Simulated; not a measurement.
# V2I: one candidate structure

Where does V2I go from the start given, anti-CaC2 type (I4/mmm, No. 139)?

Method: DFT PBE, scalar-relativistic, plane waves, PAW.

### 1 The system as given

It takes space group I4/mmm (No. 139, tetragonal). Conventional cell: a = 4.443 Å, b = 4.443 Å, c = 7.287 Å, α = 90.00°, β = 90.00°, γ = 90.00°. V (site symmetry 4mm) has 1 V at 1.36 Å as nearest neighbours. Around I (site symmetry 4/mmm) lie 10 V at 2.97 to 3.21 Å.

Structure file:

```cif
data_structure
_symmetry_space_group_name_H-M 'P 1'
_symmetry_Int_Tables_number 1
_cell_length_a 4.8112
_cell_length_b 4.8112
_cell_length_c 4.8112
_cell_angle_alpha 124.999
_cell_angle_beta 124.999
_cell_angle_gamma 81.541
_cell_volume 71.93
loop_
_atom_site_label
_atom_site_type_symbol
_atom_site_fract_x
_atom_site_fract_y
_atom_site_fract_z
_atom_site_occupancy
V1 V 0.59300 0.59300 0.00000 1
V2 V 0.40700 0.40700 0.00000 1
I1 I 0.00000 0.00000 0.00000 1
```

### 2 A first look at the start

Input file input.yaml:

```yaml
crystal:
  lattice:
    - [-2.2216018106, 2.2216018106, 3.6436554117]
    - [2.2216018106, -2.2216018106, 3.6436554117]
    - [2.2216018106, 2.2216018106, -3.6436554117]
  atoms:
    - { symbol: V, position: [0.593, 0.593, 0.0], spin: 2.0 }
    - { symbol: V, position: [0.407, 0.407, 0.0], spin: 2.0 }
    - { symbol: I, position: [0.0, 0.0, 0.0] }
basis:
  ecutwfc: 420
kpoints:
  mp_grid: { grid: [6, 6, 6] }
hamiltonian:
  xc: pbe
scf:
  occupations: { method: gaussian, width: 0.1 }
  lower_state_search: "off"
output:
  forces: true
  stress: true
  eigenvalues: true
  populations: true
magnetization:
  spin_polarized: true
```

Run with:

```console
$ dft run input.yaml --threads 1 --pin off --max-ram 2560MiB --backend cpu --events-out ev --progress --plain --runs-dir out
```

The program printed, shortened:

```text
Warning: RAYON_NUM_THREADS=1 ignored (pool sized by the plan → 1); use --threads N
[...]
Pseudopotentials: kind: paw
Pseudopotential: V, paw, valence charge 13, recommended cutoff 420 eV (normal), V.paw
Pseudopotential: I, paw, valence charge 17, recommended cutoff 420 eV (normal), I.paw
Functional definition: PBE
[...]
Crystal: 3 atoms, lattice volume = 71.933 Å³
Basis set: ecut = 420 eV, 1397 PW (Γ), exchange–correlation on 72×72×72 points (8 copies of the dense FFT grid, shifted against one another)
Bands: 29, of which v1, the nominal top of the filled ones, is band 22 counted from 1 (21 counted from 0)
Symmetry: 16 space group operations
Space group: I4/mmm (ITA 139), of the structure as read, at distance tolerance 4.2e-5 Å
Magnetic group: BNS 139.531 (UNI 1191), of the structure as read, at distance tolerance 4.2e-5 Å
k-points: 30 of 216
[...]
WARN: the starting moments were not kept: the SCF closed with an absolute magnetisation of 6.0e-6 μB, where they sum to 4 μB in size (2 sites). That is at most 0.1 of that sum. Measured as dr2_m measures the in/out step, that magnetisation stands 9.7e-12 eV from none, at or under the [...]
Free energy (F): -13327.399132 eV
[...]
E sigma→0 (E₀):  -13327.392067 eV
Entropy (-TS):   -0.014128 eV (-4.709 meV/atom)
Fermi energy:    10.870624 eV
[...]
--- Forces (eV/Å), atoms counted from 1 ---
  atom   1  V      0.00000000     0.00000000    64.46379124
  atom   2  V      0.00000000     0.00000000   -64.46379124
  atom   3  I     -0.00000000    -0.00000000     0.00000000
[...]
--- Stress (GPa, compression-positive) ---
        3.604438      -0.000000       0.000000
       -0.000000       3.604438       0.000000
        0.000000       0.000000     195.896089
  P = ⅓ Tr σ = 67.7017 GPa (677.017 kbar)
--- Band table (eV; the first three rows and the last of 60) ---
[...]
--- Löwdin populations: 3 sites ---
  site symbol       q [e]    m [muB]
     0      V     12.7441     0.0000
     1      V     12.7441     0.0000
     2      I     17.1853     0.0000
  spilling = 0.007594 (of n_electrons = 43.000000)
```

It took 19 s on 1 thread of Arm Neoverse V1, shared host; peak memory 0.42 GiB.

Per atom:

```
atom  Löwdin electrons
  V1             12.74
  V2             12.74
  I3             17.19
```

The Löwdin counts miss 0.33 of the 43 electrons, which the atomic orbitals do not span, so they are no charges.

The probe gives pressure 67.7 GPa, largest force 64.46 eV/Å, gap on this mesh none (metal). With stress or forces this large, a rough relaxation on a coarse mesh goes ahead of the careful one.

(Continued in part 2 of 3.)
